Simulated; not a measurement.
# [GeH3]− (SMILES [GeH3-]) at 6 levels

Aim: a comparison of 6 runs (B3LYP/STO-3G, BLYP/STO-3G, HSE06/STO-3G, r2SCAN0/STO-3G, CCSD/STO-3G, CCSD(T)/STO-3G) of [GeH3]−. 

The results are computed with an electronic-structure code.

3 further runs of the same task are left out: 2 that didn't finish, 1 set aside as unsound or not needed.

## Step 1: The system as given

[GeH3]− has 4 atoms, charge -1, and is taken as a singlet. As SMILES, `[GeH3-]`. The H4–Ge1 distance was set to 2.636 Å, away from the relaxed value. At this shape a bond of the SMILES string is far longer than usual.

Bond lengths: Ge1–H2 1.750 Å, Ge1–H3 1.752 Å. Angles: H2–Ge1–H3 89.2°. A long bond or contact: Ge1–H4 2.636 Å.

## Step 2: A single-point energy at B3LYP/STO-3G (run 1)

The input, molecule.yaml:

```yaml
crystal:
  periodic: [false, false, false]
  atoms:
    - {symbol: Ge, position_ang: [0.934904, -1.018029, -0.488393]}
    - {symbol: H, position_ang: [1.401024, -0.588779, 1.142917]}
    - {symbol: H, position_ang: [-0.474876, -1.833659, 0.155927]}
    - {symbol: H, position_ang: [-0.463100, 1.211260, -0.649430]}
basis:
  gaussian:
    orbitals: STO-3G
total_charge: -1
hamiltonian:
  xc: {name: B3LYP}
accuracy: high
```

The run is started by

```console
$ dft run molecule.yaml --threads 1 --pin off --max-ram 2610MiB --events-out events.jsonl --progress --plain --runs-dir runs
```

What it wrote:

```text
Warning: RAYON_NUM_THREADS=1 ignored (pool sized by the plan → 1); use --threads N
Functional definition: B3LYP
  name "B3LYP"
  parameter a0 = 0.2
  parameter ax = 0.72
  parameter ac = 0.81
  exchange = (1 - a0 - ax)*slater_x + ax*b88_x + a0*exact_x
  correlation = (1 - ac)*vwn_rpa_c + ac*lyp_c
253 factors; integrals over basis functions are off by at most 1.2e-8 eV
mean field evaluation 1: about -55835.6201 eV, gradient 1.1e2 eV
mean field evaluation 2: about -55867.1925 eV, gradient 5.9e1 eV
mean field evaluation 4: about -55905.0951 eV, gradient 1.2e1 eV
mean field evaluation 8: about -55905.9601 eV, gradient 4.2e-2 eV
mean field evaluation 16: about -55905.9221 eV, gradient 1.2e-4 eV
mean field -55905.92214808 eV, -2054.5047445467 hartree, gradient 2.0e-8 eV, S^2 0.000000; 0 other end points of the search recorded, 0 dependent functions left out
reference -55905.92217508 eV, -2054.5047455392 hartree; 18, 18 occupied and 3, 3 virtual orbitals, 253 factors
Total energy: -55905.92217508 eV, -2054.5047455392 hartree
```

Wall time 0.56 s (1 thread of Intel Xeon Platinum 8559C (Emerald Rapids), shared host).

## Step 3: The energy at BLYP/STO-3G (run 2)

The input, run.yaml:

```yaml
crystal:
  periodic: [false, false, false]
  atoms:
    - {symbol: Ge, position_ang: [0.934904, -1.018029, -0.488393]}
    - {symbol: H, position_ang: [1.401024, -0.588779, 1.142917]}
    - {symbol: H, position_ang: [-0.474876, -1.833659, 0.155927]}
    - {symbol: H, position_ang: [-0.463100, 1.211260, -0.649430]}
basis:
  gaussian:
    orbitals: STO-3G
total_charge: -1
hamiltonian:
  xc: {name: BLYP}
accuracy: high
```

The run is started by

```console
$ dft run run.yaml --threads 1 --pin off --max-ram 2610MiB --events-out events.jsonl --progress --plain --runs-dir runs
```

What it wrote:

```text
Warning: RAYON_NUM_THREADS=1 ignored (pool sized by the plan → 1); use --threads N
Functional definition: BLYP
  name "BLYP"
  parameter beta = 0.0042
  parameter a = 0.04918
  parameter b = 0.132
  parameter c = 0.2533
  parameter d = 0.349
  exchange = b88_x(beta = beta)
  correlation = lyp_c(a = a, b = b, c = c, d = d)
253 factors; integrals over basis functions are off by at most 1.2e-8 eV
mean field evaluation 1: about -55557.3973 eV, gradient 2.6e2 eV
mean field evaluation 2: about -55836.2908 eV, gradient 5.2e1 eV
mean field evaluation 4: about -55863.2503 eV, gradient 6.5e1 eV
mean field evaluation 8: about -55848.1999 eV, gradient 7.3e1 eV
mean field evaluation 16: about -55903.4250 eV, gradient 3.2e0 eV
mean field -55903.52090479 eV, -2054.4165004835 hartree, gradient 7.5e-8 eV, S^2 0.000000; 0 other end points of the search recorded, 0 dependent functions left out
reference -55903.52094161 eV, -2054.4165018369 hartree; 18, 18 occupied and 3, 3 virtual orbitals, 253 factors
Total energy: -55903.52094161 eV, -2054.4165018369 hartree
```

Run time: 0.54 s. Hardware: 1 thread of Intel Xeon Platinum 8559C (Emerald Rapids), shared host.

Runs 3 to 5 aren't shown in full; the table further down has their settings and results.

## Step 4: A single-point energy at CCSD(T)/STO-3G (run 6)

molecule.yaml: that of step 2 with these lines changed.

```diff
@@ -8,7 +8,6 @@
 basis:
-  gaussian:
-    orbitals: STO-3G
+  gaussian: {orbitals: STO-3G}
+scf: {omitted_lower_state_checks: [cluster_reference, increment]}
 total_charge: -1
-hamiltonian:
-  xc: {name: B3LYP}
 accuracy: high
+correlation: {method: ccsd_t, frozen_orbitals: {Ge: 9, H: 0}}
```

The run is started by

```console
$ dft run molecule.yaml --threads 1 --pin off --max-ram 2610MiB --events-out events.jsonl --progress --plain --runs-dir runs
```

What it wrote (excerpt; [...] marks lines left out):

```text
Warning: RAYON_NUM_THREADS=1 ignored (pool sized by the plan → 1); use --threads N
Functional definition: HF
  name "HF"
[...]
253 factors; integrals over basis functions are off by at most 1.2e-8 eV
[...]
mean field -55867.49480906 eV, -2053.0925658849 hartree, gradient 7.6e-8 eV, S^2 0.000000; 1 other end points of the search recorded, 0 dependent functions left out; unrestricted orbitals would lower it
9 core orbitals not correlated: weight in the atoms' cores, before any rotation towards them, 1.000 or more for the frozen orbitals, at most 0.000 for the correlated occupied ones
reference -55867.49480906 eV, -2053.0925658849 hartree; 9, 9 occupied and 3, 3 virtual orbitals, 253 factors
second order -1.73585662 eV of doubles, -0.00000000 eV of singles
cycle   1  -2.17174100 eV  change   -5.4e-1 eV  update   1.2e-1
[...]
cycle  27  -2.82688689 eV  change   5.8e-10 eV  update  2.1e-10
perturbative correction -0.02133045 eV, -0.0007838797 hartree
WARN: these amplitudes may be one of several solutions (largest doubles amplitude 0.37, level shift 0.88 eV)
Total energy: -55870.34302640 eV, -2053.1972359416 hartree
Checks for a lower state left out: cluster_reference, increment
```

Run time: 0.14 s. Hardware: 1 thread of Intel Xeon Platinum 8559C (Emerald Rapids), shared host.

## Step 5: The series

| run | level | frozen core orbitals | energy (Eh) | wall time |
| --- | --- | --- | --- | --- |
| 1 | B3LYP/STO-3G | – | -2054.504746 | 0.56 s |
| 2 | BLYP/STO-3G | – | -2054.416502 | 0.54 s |
| 3 | HSE06/STO-3G | – | -2054.278858 | 0.7 s |
| 4 | r2SCAN0/STO-3G | – | -2054.609778 | 1.2 s |
| 5 | CCSD/STO-3G | 9 | -2053.196452 | 2.3 s |
| 6 | CCSD(T)/STO-3G | 9 | -2053.197236 | 0.14 s |

## Step 6: Summary of results

| quantity | value |
| --- | --- |
| run 6: total energy | -2053.19724 Eh |
| run 6: correlation energy (9 core orbitals frozen) | -104.7 mEh |
| run 6: (T) correction | -0.78 mEh |
| run 6: T1 diagnostic | 0.036 |

What this shows: Totals of different functionals can't be ranked against each other. In runs 5, 6 the T1 diagnostic is large, so a single reference may not serve. In runs 5, 6 the log says that unrestricted orbitals would lower the reference, so the values rest on an unstable closed-shell determinant (other closed-shell runs at this shape may share the fault). In runs 1, 2, 3, 4, 5, 6 the basis is minimal, so the values are rough. All runs together took 5.4 s, the longest 2.3 s.
